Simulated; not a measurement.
# H8OSiSn: reaction (ligand exchange), part 2 of 3

Aim: the minimum-energy path and barrier of the reaction (ligand exchange). The ends are relaxed first, then joined by a nudged elastic band. Meant to form: Sn1–Si7, H11–H2; to break: Sn1–H2, H11–Si7. The start is a guess near the saddle point, from which both ends are pulled out.

RKS PBE0/def2-mTZVP. Earlier steps stand in the parts before.

## 6. More of the same log: pulled along the bonds that form and break, towards end B

The log, continued:

```text
reference -15880.35800396 eV, -583.5923925523 hartree; 26, 26 occupied and 80, 80 virtual orbitals, 1220 factors
relax step  10: F+E_penalty+E_count = -15880.35796289 eV  Δ(F+E_penalty+E_count) = -6.766e-2 eV  max|allowed force component| = 1.420e0 eV/Å  E_restraint = 0.04404099 eV  max|allowed force component, restraints' pulls added| = 3.016e-1 eV/Å  Δτ_max = 0.1998 Å  (29 SCF iters, accepted)
  distance Sn 0 - Si 6 = 2.5165 Å
  distance H 10 - H 1 = 0.7095 Å
  distance Sn 0 - H 1 = 2.9495 Å
  distance H 10 - Si 6 = 2.6710 Å
these checks for a lower state are left out or cut short: starts, cluster_reference, orbital_swaps, neighbouring_geometries, increment
1220 factors; integrals over basis functions are off by at most 1.9e-3 eV
mean field evaluation 96: about -15880.3932 eV, gradient 1.6e-5 eV
mean field -15880.39324363 eV, -583.5936875864 hartree, gradient 1.5e-5 eV, S^2 0.000000; 0 other end points of the search recorded, 0 dependent functions left out
the calculation of the forces begins
reference -15880.39328496 eV, -583.5936891049 hartree; 26, 26 occupied and 80, 80 virtual orbitals, 1220 factors
relax step  11: F+E_penalty+E_count = -15880.39324363 eV  Δ(F+E_penalty+E_count) = -3.528e-2 eV  max|allowed force component| = 1.446e0 eV/Å  E_restraint = 0.04385938 eV  max|allowed force component, restraints' pulls added| = 2.272e-1 eV/Å  Δτ_max = 0.1994 Å  (28 SCF iters, accepted)
  distance Sn 0 - Si 6 = 2.5169 Å
  distance H 10 - H 1 = 0.7081 Å
  distance Sn 0 - H 1 = 2.9509 Å
  distance H 10 - Si 6 = 2.6744 Å
these checks for a lower state are left out or cut short: starts, cluster_reference, orbital_swaps, neighbouring_geometries, increment
1220 factors; integrals over basis functions are off by at most 1.9e-3 eV
mean field -15880.43675802 eV, -583.5952867106 hartree, gradient 1.5e-5 eV, S^2 0.000000; 0 other end points of the search recorded, 0 dependent functions left out
the calculation of the forces begins
reference -15880.43679960 eV, -583.5952882388 hartree; 26, 26 occupied and 80, 80 virtual orbitals, 1220 factors
relax step  12: F+E_penalty+E_count = -15880.43675802 eV  Δ(F+E_penalty+E_count) = -4.351e-2 eV  max|allowed force component| = 1.054e0 eV/Å  E_restraint = 0.06315163 eV  max|allowed force component, restraints' pulls added| = 6.097e-1 eV/Å  Δτ_max = 0.1950 Å  (28 SCF iters, accepted)
  distance Sn 0 - Si 6 = 2.5173 Å
  distance H 10 - H 1 = 0.7164 Å
  distance Sn 0 - H 1 = 2.9604 Å
  distance H 10 - Si 6 = 2.6777 Å
these checks for a lower state are left out or cut short: starts, cluster_reference, orbital_swaps, neighbouring_geometries, increment
1220 factors; integrals over basis functions are off by at most 1.8e-3 eV
mean field -15880.45439578 eV, -583.5959348864 hartree, gradient 2.3e-5 eV, S^2 0.000000; 0 other end points of the search recorded, 0 dependent functions left out
the calculation of the forces begins
reference -15880.45443767 eV, -583.5959364257 hartree; 26, 26 occupied and 80, 80 virtual orbitals, 1220 factors
relax step  13: F+E_penalty+E_count = -15880.45439578 eV  Δ(F+E_penalty+E_count) = -1.764e-2 eV  max|allowed force component| = 9.895e-1 eV/Å  E_restraint = 0.05992305 eV  max|allowed force component, restraints' pulls added| = 5.834e-1 eV/Å  Δτ_max = 0.1909 Å  (28 SCF iters, accepted)
  distance Sn 0 - Si 6 = 2.5174 Å
  distance H 10 - H 1 = 0.7167 Å
  distance Sn 0 - H 1 = 2.9531 Å
  distance H 10 - Si 6 = 2.6775 Å
these checks for a lower state are left out or cut short: starts, cluster_reference, orbital_swaps, neighbouring_geometries, increment
1220 factors; integrals over basis functions are off by at most 1.9e-3 eV
mean field -15880.46559613 eV, -583.5963464914 hartree, gradient 1.8e-5 eV, S^2 0.000000; 0 other end points of the search recorded, 0 dependent functions left out
the calculation of the forces begins
reference -15880.46563784 eV, -583.5963480244 hartree; 26, 26 occupied and 80, 80 virtual orbitals, 1220 factors
relax step  14: F+E_penalty+E_count = -15880.46559613 eV  Δ(F+E_penalty+E_count) = -1.120e-2 eV  max|allowed force component| = 1.298e0 eV/Å  E_restraint = 0.03765450 eV  max|allowed force component, restraints' pulls added| = 4.623e-1 eV/Å  Δτ_max = 0.2000 Å  (28 SCF iters, accepted)
  distance Sn 0 - Si 6 = 2.5131 Å
  distance H 10 - H 1 = 0.7074 Å
  distance Sn 0 - H 1 = 2.9472 Å
  distance H 10 - Si 6 = 2.6662 Å
these checks for a lower state are left out or cut short: starts, cluster_reference, orbital_swaps, neighbouring_geometries, increment
1220 factors; integrals over basis functions are off by at most 1.9e-3 eV
mean field -15880.47820238 eV, -583.5968097628 hartree, gradient 1.8e-5 eV, S^2 0.000000; 0 other end points of the search recorded, 0 dependent functions left out
the calculation of the forces begins
reference -15880.47824414 eV, -583.5968112974 hartree; 26, 26 occupied and 80, 80 virtual orbitals, 1220 factors
relax step  15: F+E_penalty+E_count = -15880.47820238 eV  Δ(F+E_penalty+E_count) = -1.261e-2 eV  max|allowed force component| = 1.248e0 eV/Å  E_restraint = 0.04164435 eV  max|allowed force component, restraints' pulls added| = 4.437e-2 eV/Å  Δτ_max = 0.1011 Å  (28 SCF iters, accepted)
  distance Sn 0 - Si 6 = 2.5169 Å
  distance H 10 - H 1 = 0.7088 Å
  distance Sn 0 - H 1 = 2.9473 Å
  distance H 10 - Si 6 = 2.6674 Å
1220 factors; integrals over basis functions are off by at most 1.9e-3 eV
mean field evaluation 128: about -15874.8333 eV, gradient 5.7e1 eV
mean field -15880.47820238 eV, -583.5968097628 hartree, gradient 1.8e-5 eV, S^2 0.000000; 1 other end points of the search recorded, 0 dependent functions left out
the calculation of the forces begins
reference -15880.47824414 eV, -583.5968112974 hartree; 26, 26 occupied and 80, 80 virtual orbitals, 1220 factors
Total energy: -15880.47824414 eV, -583.5968112974 hartree
Atom 0 at    -0.571746    -0.142848    -0.352630 Å, force     0.351081    -0.079190    -0.525191 eV/Å
Atom 1 at    -0.131806     0.490341     2.492053 Å, force     1.247764    -0.032680    -0.583513 eV/Å
Atom 2 at     0.924311     0.164682     0.409423 Å, force     0.012505    -0.004306     0.009591 eV/Å
Atom 3 at    -0.695078     0.805953    -1.784564 Å, force     0.001735     0.010298     0.006638 eV/Å
Atom 4 at    -0.356366    -2.041359    -0.915265 Å, force    -0.005084    -0.044371    -0.001307 eV/Å
Atom 5 at    -1.141354    -2.398995    -1.344367 Å, force     0.019099     0.011032    -0.000468 eV/Å
Atom 6 at    -2.632886     0.062943     1.077156 Å, force    -0.551670     0.020618     0.128124 eV/Å
Atom 7 at    -3.833214    -0.195649     0.232442 Å, force    -0.002829    -0.003022     0.002174 eV/Å
Atom 8 at    -2.618888    -0.919691     2.191374 Å, force     0.001778     0.003883     0.003842 eV/Å
Atom 9 at    -2.737990     1.442511     1.624276 Å, force    -0.015774    -0.003673     0.015496 eV/Å
Atom 10 at    -0.723484     0.529112     2.880404 Å, force    -1.058604     0.121410     0.944614 eV/Å
Dipole moment:    -0.291953     0.246716     0.080607 e Å
```

It took 61 s on 2 threads of Arm Neoverse V1, shared host; peak memory 0.25 GiB.

The steps of the relaxation:

```tsv
step	energy from step 1 (eV)	largest force component (eV/Å)
1	0.0000	2.3025
2	-1.2556	3.0468
3	-1.7542	3.3671
4	-2.7353	4.0805
5	-3.4789	2.9768
6	-3.9498	1.4635
7	-4.2595	0.7193
8	-4.4168	0.9752
9	-4.5610	1.2908
10	-4.6286	1.4195
11	-4.6639	1.4455
12	-4.7074	1.0543
13	-4.7251	0.9895
14	-4.7363	1.2985
15	-4.7489	1.2478
```

Step 1 is the start. Energies and forces in the table leave out the springs, which the log lists apart; the run stops on the force with the springs' pull added.

After: Bond lengths: Sn1–H3 1.707 Å, Sn1–H4 1.722 Å, Sn1–O5 1.992 Å, O5–H6 0.963 Å, Sn1–Si7 2.517 Å, Si7–H8 1.490 Å, Si7–H9 1.486 Å, Si7–H10 1.488 Å, H2–H11 0.709 Å. Angles: H3–Sn1–H4 109.6°, H3–Sn1–O5 101.7°, H3–Sn1–Si7 116.7°, H4–Sn1–O5 107.3°, H4–Sn1–Si7 111.6°, O5–Sn1–Si7 109.1°, Sn1–O5–H6 113.0°, Sn1–Si7–H8 108.9°, Sn1–Si7–H9 111.4°, Sn1–Si7–H10 110.0°, H8–Si7–H9 108.5°, H8–Si7–H10 108.2°, H9–Si7–H10 109.8°.

Pairs that crossed the distance rule for bonds on the way: came closer H2–H11.

## 7. End point B

It starts where the restrained run ended.

input.yaml

```yaml
crystal:
  periodic: [false, false, false]
  atoms:
    - { symbol: Sn, position_ang: [-0.571746, -0.142848, -0.35263] }
    - { symbol: H, position_ang: [-0.131806, 0.490341, 2.492053] }
    - { symbol: H, position_ang: [0.924311, 0.164682, 0.409423] }
    - { symbol: H, position_ang: [-0.695078, 0.805953, -1.784564] }
    - { symbol: O, position_ang: [-0.356366, -2.041359, -0.915265] }
    - { symbol: H, position_ang: [-1.141354, -2.398995, -1.344367] }
    - { symbol: Si, position_ang: [-2.632886, 0.062943, 1.077156] }
    - { symbol: H, position_ang: [-3.833214, -0.195649, 0.232442] }
    - { symbol: H, position_ang: [-2.618888, -0.919691, 2.191374] }
    - { symbol: H, position_ang: [-2.73799, 1.442511, 1.624276] }
    - { symbol: H, position_ang: [-0.723484, 0.529112, 2.880404] }
basis:
  gaussian: { orbitals: def2-mTZVP }
hamiltonian:
  xc: pbe0
relax:
  f_tol: 0.03
  max_steps: 50
```

On the command line:

```sh
> dft run input.yaml --threads 2 --pin off --max-ram 3072MiB --backend cpu --events-out ev --progress --plain --runs-dir out
```

What it wrote, shortened:

```text
Warning: RAYON_NUM_THREADS=2 ignored (pool sized by the plan → 2); use --threads N
[...]
[... 1 set-up line as earlier in the session ...]
[...]
1221 factors; integrals over basis functions are off by at most 6.4e-4 eV
[...]
mean field -15880.47815677 eV, -583.5968080864 hartree, gradient 3.8e-5 eV, S^2 0.000000; 0 other end points of the search recorded, 0 dependent functions left out
[...]
reference -15880.47819821 eV, -583.5968096094 hartree; 26, 26 occupied and 80, 80 virtual orbitals, 1221 factors
[...]
Atom 6 at    -2.774173     0.020908     0.889211 Å, force    -0.016567     0.006133    -0.003851 eV/Å
Atom 7 at    -3.970204    -0.381738     0.099523 Å, force     0.001204     0.001376     0.002395 eV/Å
Atom 8 at    -2.681032    -0.839008     2.098201 Å, force     0.006149    -0.003835     0.000671 eV/Å
Atom 9 at    -2.939148     1.438914     1.313403 Å, force     0.002669    -0.003825    -0.002487 eV/Å
Atom 10 at    -0.254574     0.855489     3.835889 Å, force    -0.003290     0.001368     0.001325 eV/Å
Dipole moment:    -0.268555     0.261682    -0.030596 e Å
```

Run time: 46 s. Hardware: 2 threads of Arm Neoverse V1, shared host; peak memory 0.25 GiB.

Relaxation path:

```tsv
step	energy from step 1 (eV)	largest force component (eV/Å)
1	0.0000	1.2479
2	-0.1097	0.2032
3	-0.1458	0.2806
4	-0.1582	0.3543
5	-0.1667	0.1764
6	-0.1706	0.0502
7	-0.1722	0.0195
8	-0.1726	0.1465
9	-0.1731	0.0427
10	-0.1733	0.0043
11	-0.1735	0.0093
12	-0.1734	0.0166
```

Step 1 is the start.

After: Bond lengths: Sn1–H3 1.710 Å, Sn1–H4 1.721 Å, Sn1–O5 1.992 Å, O5–H6 0.963 Å, Sn1–Si7 2.573 Å, Si7–H8 1.489 Å, Si7–H9 1.487 Å, Si7–H10 1.489 Å. Angles: H3–Sn1–H4 110.9°, H3–Sn1–O5 102.1°, H3–Sn1–Si7 113.7°, H4–Sn1–O5 108.1°, H4–Sn1–Si7 112.3°, O5–Sn1–Si7 109.2°, Sn1–O5–H6 113.1°, Sn1–Si7–H8 109.5°, Sn1–Si7–H9 110.5°, Sn1–Si7–H10 110.1°, H8–Si7–H9 109.0°, H8–Si7–H10 108.6°, H9–Si7–H10 109.0°.

(Part 2 of 3 ends here.)
